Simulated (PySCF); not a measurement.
# ReH4S4: ligand-field states, part 2 of 2

PySCF 2.14.0. Atoms count from 0. Earlier steps stand in the parts before.

## Step 5: Ligand-field states: state-averaged CASSCF (bond length × 1.04)

What the job is given:

```
{"job": {"kind": "lf", "basis": {"metal": "x2c-TZVPall", "ligand": "x2c-SVPall"}, "nevpt": true, "reuse": true}, "charge": 0, "metal": "Re", "open_shell": "d3"}
Re     0.000000     0.000000     0.000000
S      1.350999     1.350999     1.351000
H      0.561956     2.428718     1.495338
S     -1.350999    -1.350999     1.351000
H     -0.561956    -2.428718     1.495338
S     -1.350999     1.350999    -1.351000
H     -2.428718     0.561956    -1.495338
S      1.350999    -1.350999    -1.351000
H      2.428718    -0.561956    -1.495338
```

With the program's defaults for keys left out, this is: state-averaged CASSCF of the metal d shell, SC-NEVPT2 on the averaged canonical orbitals, state-interaction spin-orbit coupling.

The log of the run:

```text
basis functions 173, electrons 143, active (3e, 5o)
start from the orbitals of the previous structure
stage 1: DIIS on the effective Fock matrix, level shift 0.30
cycle   1  E = -18281.9953715559  dE = -1.828e+04  max|g| = 6.144e+01
cycle   2  E = -18286.3892031418  dE = -4.394e+00  max|g| = 3.365e-01
cycle   3  E = -18286.5381044470  dE = -1.489e-01  max|g| = 8.291e-02
cycle   4  E = -18286.5559665227  dE = -1.786e-02  max|g| = 3.819e-02
cycle   5  E = -18286.5592224384  dE = -3.256e-03  max|g| = 2.687e-02
cycle   6  E = -18286.5605434921  dE = -1.321e-03  max|g| = 1.264e-02
cycle   7  E = -18286.5608691822  dE = -3.257e-04  max|g| = 8.085e-03
cycle   8  E = -18286.5609754082  dE = -1.062e-04  max|g| = 4.844e-03
cycle   9  E = -18286.5610058236  dE = -3.042e-05  max|g| = 2.787e-03
cycle  10  E = -18286.5610137181  dE = -7.894e-06  max|g| = 1.597e-03
cycle  11  E = -18286.5610159704  dE = -2.252e-06  max|g| = 8.925e-04
cycle  12  E = -18286.5610166281  dE = -6.577e-07  max|g| = 4.986e-04
cycle  13  E = -18286.5610168249  dE = -1.968e-07  max|g| = 2.734e-04
cycle  14  E = -18286.5610168923  dE = -6.736e-08  max|g| = 1.470e-04
cycle  15  E = -18286.5610169168  dE = -2.451e-08  max|g| = 7.650e-05
cycle  16  E = -18286.5610169252  dE = -8.375e-09  max|g| = 5.895e-05
cycle  17  E = -18286.5610169290  dE = -3.856e-09  max|g| = 4.197e-05
cycle  18  E = -18286.5610169308  dE = -1.743e-09  max|g| = 2.697e-05
cycle  19  E = -18286.5610169316  dE = -8.040e-10  max|g| = 1.812e-05
cycle  20  E = -18286.5610169319  dE = -3.565e-10  max|g| = 1.416e-05
cycle  21  E = -18286.5610169321  dE = -1.564e-10  max|g| = 1.174e-05
cycle  22  E = -18286.5610169322  dE = -1.091e-10  max|g| = 9.117e-06
converged average energy = -18286.5610169322

 mult deg   label        CASSCF/cm-1   NEVPT2/cm-1
   2   1   2A                  0.0           0.0
   2   2   2E               7208.0        8395.6
   4   2   4E               3156.8       10999.8
   2   1   2B               7393.5       14030.5
   4   1   4A               7046.1       16084.5
   4   1   4B               9121.8       16551.6
   2   1   2B              15170.9       17766.5
   2   2   2E              12164.7       18434.9
   2   3   2T1             15446.2       21740.5
   2   1   2A              16116.9       22322.7
   4   2   4E              16747.8       24369.5
   2   1   2A              19348.7       25510.0
   2   1   2B              21238.1       25669.3
   2   1   2A              21333.4       26589.9
   2   1   2B              21789.5       27363.4
   2   2   2E              24625.6       30545.4
   2   2   2E              27345.3       32528.6
   4   1   4A              26089.7       35223.0
   4   2   4E              26520.7       37413.8
   2   2   2E              30608.2       39277.4
   2   1   2B              32368.2       39579.5
   2   1   2B              35997.0       40405.5
   2   1   2B              30220.8       40413.7
   2   1   2A              33275.1       41188.3
   4   1   4B              31904.9       42105.7
   2   1   2B              35300.6       42301.5
   2   1   2A              33661.6       43534.7
   2   2   2E              35424.4       44140.1
   2   2   2E              39295.1       45582.9
   2   2   2E              37297.3       45831.1
   2   1   2A              39975.2       47045.5
   2   1   2A              40721.3       48308.0
   2   1   2B              44926.5       49555.9
   2   1   2A              48935.6       53011.9
   2   1   2B              51082.8       54535.6
   2   2   2E              52143.7       56056.6

spin-orbit levels / cm-1
      0.00  x2  2A 0.86 2E 0.08
   9150.03  x2  4E 0.46 2E 0.32 2B 0.13
   9455.70  x2  2E 0.82 2A 0.08 4B 0.04
  10168.21  x2  2E 0.60 4E 0.29 2B 0.06
  12039.20  x2  4E 0.93
  12188.83  x2  4E 0.86 4B 0.05 2E 0.04
  12616.86  x2  4E 0.91
  15981.68  x2  2B 0.66 4B 0.16 4E 0.10
  17020.29  x2  4B 0.50 2E 0.31 4A 0.07
  17076.77  x2  4A 0.80 2E 0.07 4E 0.04
  17241.01  x2  4A 0.78 4B 0.09 4E 0.07
  18046.11  x2  4B 0.31 2E 0.29 2B 0.20
  18915.07  x2  2B 0.59 4B 0.17 2T1 0.08
  20708.77  x2  2E 0.53 4B 0.22 2B 0.06
  20796.19  x2  2E 0.44 2T1 0.27 4B 0.14
  22102.74  x2  2T1 0.68 4B 0.09 2E 0.09
  22587.01  x2  2T1 0.65 2B 0.08 4B 0.06
  22784.37  x2  2T1 0.44 2A 0.14 4E 0.11
  24099.81  x2  4E 0.43 2A 0.31 2A 0.11
  25624.60  x2  2A 0.52 2T1 0.35 4E 0.04
  26281.03  x2  4E 0.80 2B 0.06 2B 0.05
  26517.87  x2  4E 0.85 2B 0.04 4A 0.03
  26736.91  x2  4E 0.89 4A 0.07
  28120.54  x2  2B 0.72 4E 0.15 2B 0.04
  28639.40  x2  2A 0.89 2T1 0.04
  28992.92  x2  2A 0.52 4E 0.40
  29681.49  x2  2B 0.81 2T1 0.07
  32509.96  x2  2E 0.88 2T1 0.08
  32612.04  x2  2E 0.87 4A 0.04
  34214.00  x2  2E 0.91
```

Run time: 21 s. Hardware: 1 thread of Arm Neoverse V1, shared host; peak memory 0.51 GiB.

Warnings kept with the result: strongly covalent, metal-shell active space is small for this complex.

Key values:

| quantity | value |
| --- | --- |
| spin-orbit constant ζ | 2018 cm⁻¹ |

Powder susceptibility:

| T (K) | χT (cm³ K/mol) | μ(eff) |
| --- | --- | --- |
| 2 | 0.165 | 1.15 |
| 5 | 0.166 | 1.15 |
| 10 | 0.166 | 1.15 |
| 20 | 0.167 | 1.15 |
| 30 | 0.168 | 1.16 |
| 50 | 0.169 | 1.16 |
| 75 | 0.171 | 1.17 |
| 100 | 0.173 | 1.18 |
| 150 | 0.177 | 1.19 |
| 200 | 0.181 | 1.20 |
| 250 | 0.185 | 1.22 |
| 300 | 0.189 | 1.23 |

## Step 6: Ligand-field states: state-averaged CASSCF (bond length × 1.08)

What the job is given:

```
{"job": {"kind": "lf", "basis": {"metal": "x2c-TZVPall", "ligand": "x2c-SVPall"}, "nevpt": true, "reuse": true}, "charge": 0, "metal": "Re", "open_shell": "d3"}
Re     0.000000     0.000000     0.000000
S      1.402961     1.402961     1.402962
H      0.613918     2.480679     1.547299
S     -1.402961    -1.402961     1.402962
H     -0.613918    -2.480679     1.547299
S     -1.402961     1.402961    -1.402962
H     -2.480679     0.613918    -1.547299
S      1.402961    -1.402961    -1.402962
H      2.480679    -0.613918    -1.547299
```

Level: state-averaged CASSCF of the metal d shell, SC-NEVPT2 on the averaged canonical orbitals, state-interaction spin-orbit coupling.

The log of the run:

```text
basis functions 173, electrons 143, active (3e, 5o)
start from the orbitals of the previous structure
stage 1: DIIS on the effective Fock matrix, level shift 0.30
cycle   1  E = -18285.8338382625  dE = -1.829e+04  max|g| = 2.401e+01
cycle   2  E = -18286.5282746859  dE = -6.944e-01  max|g| = 1.527e-01
cycle   3  E = -18286.5529976824  dE = -2.472e-02  max|g| = 3.733e-02
cycle   4  E = -18286.5542857329  dE = -1.288e-03  max|g| = 4.512e-02
cycle   5  E = -18286.5570996199  dE = -2.814e-03  max|g| = 2.604e-02
cycle   6  E = -18286.5582192408  dE = -1.120e-03  max|g| = 7.507e-03
cycle   7  E = -18286.5583101939  dE = -9.095e-05  max|g| = 4.673e-03
cycle   8  E = -18286.5583538480  dE = -4.365e-05  max|g| = 3.086e-03
cycle   9  E = -18286.5583652529  dE = -1.140e-05  max|g| = 1.897e-03
cycle  10  E = -18286.5583686615  dE = -3.409e-06  max|g| = 1.126e-03
cycle  11  E = -18286.5583698121  dE = -1.151e-06  max|g| = 6.453e-04
cycle  12  E = -18286.5583701854  dE = -3.734e-07  max|g| = 3.630e-04
cycle  13  E = -18286.5583702986  dE = -1.132e-07  max|g| = 1.999e-04
cycle  14  E = -18286.5583703302  dE = -3.156e-08  max|g| = 1.090e-04
cycle  15  E = -18286.5583703424  dE = -1.219e-08  max|g| = 5.808e-05
cycle  16  E = -18286.5583703467  dE = -4.304e-09  max|g| = 3.019e-05
cycle  17  E = -18286.5583703484  dE = -1.717e-09  max|g| = 1.790e-05
cycle  18  E = -18286.5583703492  dE = -7.603e-10  max|g| = 1.108e-05
cycle  19  E = -18286.5583703495  dE = -3.529e-10  max|g| = 8.839e-06
converged average energy = -18286.5583703495

 mult deg   label        CASSCF/cm-1   NEVPT2/cm-1
   2   1   2A                  0.0           0.0
   2   2   2E               6973.0        8857.3
   4   2   4E                938.8        9043.1
   2   1   2B               5721.3       12286.7
   4   1   4A               4085.6       13465.4
   4   1   4B               6826.4       14851.2
   2   2   2E              10344.2       16871.8
   2   1   2B              13882.0       17943.7
   2   2   2E              13756.8       19729.2
   2   1   2A              12827.8       20789.4
   2   1   2A              14308.7       21146.7
   4   2   4E              13803.2       22284.8
   2   1   2A              16880.4       23610.4
   2   1   2A              19259.7       25123.4
   2   1   2B              19602.1       25304.7
   2   1   2B              19779.8       25587.7
   2   2   2E              22044.3       28763.7
   2   2   2E              24751.5       30742.3
   4   1   4A              22487.1       32095.4
   4   2   4E              22189.1       33361.6
   2   1   2B              26481.7       36270.9
   2   2   2E              27303.5       36569.9
   2   1   2B              29448.1       36956.7
   4   1   4B              27028.1       38300.9
   2   1   2A              29831.3       38462.3
   2   1   2B              32834.8       38543.6
   2   1   2B              31805.9       39420.9
   2   1   2A              29384.9       40100.0
   2   2   2E              31621.2       40372.8
   2   2   2E              32896.2       42140.7
   2   2   2E              35624.0       42798.7
   2   1   2A              35908.6       43734.4
   2   1   2A              36309.7       44542.5
   2   1   2B              41373.0       46062.0
   2   1   2A              45559.1       50034.7
   2   1   2B              47592.1       51616.7
   2   2   2E              48164.3       52412.4

spin-orbit levels / cm-1
      0.00  x2  2A 0.83 2E 0.07 4E 0.04
   7395.43  x2  4E 0.69 2B 0.17 4B 0.06
   9504.24  x2  2E 0.56 4E 0.24 4B 0.08
   9891.91  x2  4E 0.75 2E 0.21
  10654.93  x2  4E 0.71 2E 0.19 4A 0.05
  10820.99  x2  2E 0.69 4E 0.24
  11113.65  x2  4E 0.81 2E 0.09 2A 0.04
  14282.37  x2  2B 0.55 4A 0.15 4B 0.13
  14786.86  x2  4A 0.71 2B 0.12 4E 0.04
  14965.88  x2  4A 0.77 4E 0.07 4E 0.07
  15492.12  x2  4B 0.57 2E 0.30 4A 0.04
  16625.36  x2  4B 0.40 2E 0.34 4E 0.08
  18515.35  x2  2B 0.46 2E 0.15 4B 0.12
  19282.54  x2  2E 0.40 2E 0.33 2A 0.12
  19763.93  x2  2E 0.43 2B 0.25 4B 0.15
  20789.73  x2  2A 0.27 2E 0.21 2E 0.21
  20886.45  x2  2E 0.57 2B 0.10 4B 0.08
  21365.34  x2  2A 0.34 4E 0.31 2A 0.17
  22727.70  x2  4E 0.23 2A 0.20 2A 0.20
  24555.83  x2  2A 0.58 2E 0.24 2A 0.05
  24605.89  x2  4E 0.85 2B 0.05 2E 0.03
  24863.91  x2  4E 0.74 2B 0.08 2E 0.04
  24943.21  x2  4E 0.86 4A 0.07
  27100.05  x2  2A 0.35 4E 0.32 2A 0.27
  27442.85  x2  2A 0.65 2A 0.15 4E 0.09
  27666.19  x2  2B 0.59 2B 0.24 4E 0.07
  28103.06  x2  2B 0.55 2B 0.20 2E 0.08
  30857.11  x2  2E 0.81 2A 0.10 4A 0.04
  31046.20  x2  2E 0.69 4A 0.13 2B 0.05
  32472.46  x2  2E 0.76 2E 0.07 4A 0.05
```

Run time: 20 s. Hardware: 1 thread of Arm Neoverse V1, shared host; peak memory 0.51 GiB.

Warnings kept with the result: strongly covalent, metal-shell active space is small for this complex.

Key values:

| quantity | value |
| --- | --- |
| spin-orbit constant ζ | 2154 cm⁻¹ |

Powder susceptibility:

| T (K) | χT (cm³ K/mol) | μ(eff) |
| --- | --- | --- |
| 2 | 0.165 | 1.15 |
| 20 | 0.167 | 1.15 |
| 100 | 0.174 | 1.18 |
| 300 | 0.192 | 1.24 |

## Step 7: The runs side by side

From the NEVPT2 states (cm⁻¹; the spread is that of the fitted one-electron ligand-field levels):

| step | setting | ground state | next state | orbital spread | Racah B | ζ | μ(eff), 300 K |
| --- | --- | --- | --- | --- | --- | --- | --- |
| 5 | bond length × 1.04 | 2A | 2E at 8396 | 22153 | 426 | 2018 | 1.23 |
| 6 | bond length × 1.08 | 2A | 2E at 8857 | 19654 | 458 | 2154 | 1.24 |

## Step 8: Results

This closing draws on all 2 parts.

| quantity | value |
| --- | --- |
| spin-orbit constant ζ (step 5, state-averaged CASSCF (bond length × 1.04)) | 2018 cm⁻¹ |
| ground multiplicity, μ(eff) at 300 K (step 5, 4 donors at 2.34 Å) | 2, 1.23 μB |
| ground multiplicity, μ(eff) at 300 K (step 6, 4 donors at 2.43 Å) | 2, 1.24 μB |

What this shows: Steps 2, 3, 4 are set aside: its active space failed the test for the metal's shell. In step 5 ζ is 55 % of the free ion's 3644 cm⁻¹: an effective value, diluted by mixing with the ligands. The spread of the ligand-field levels runs from 19654 cm⁻¹ (bond length × 1.08) to 22153 cm⁻¹ (bond length × 1.04); μ(eff) at 300 K: 1.23 to 1.24 μB. The bonding is strongly covalent, and an active space of the metal's shell alone is small for it, so these values are rough.
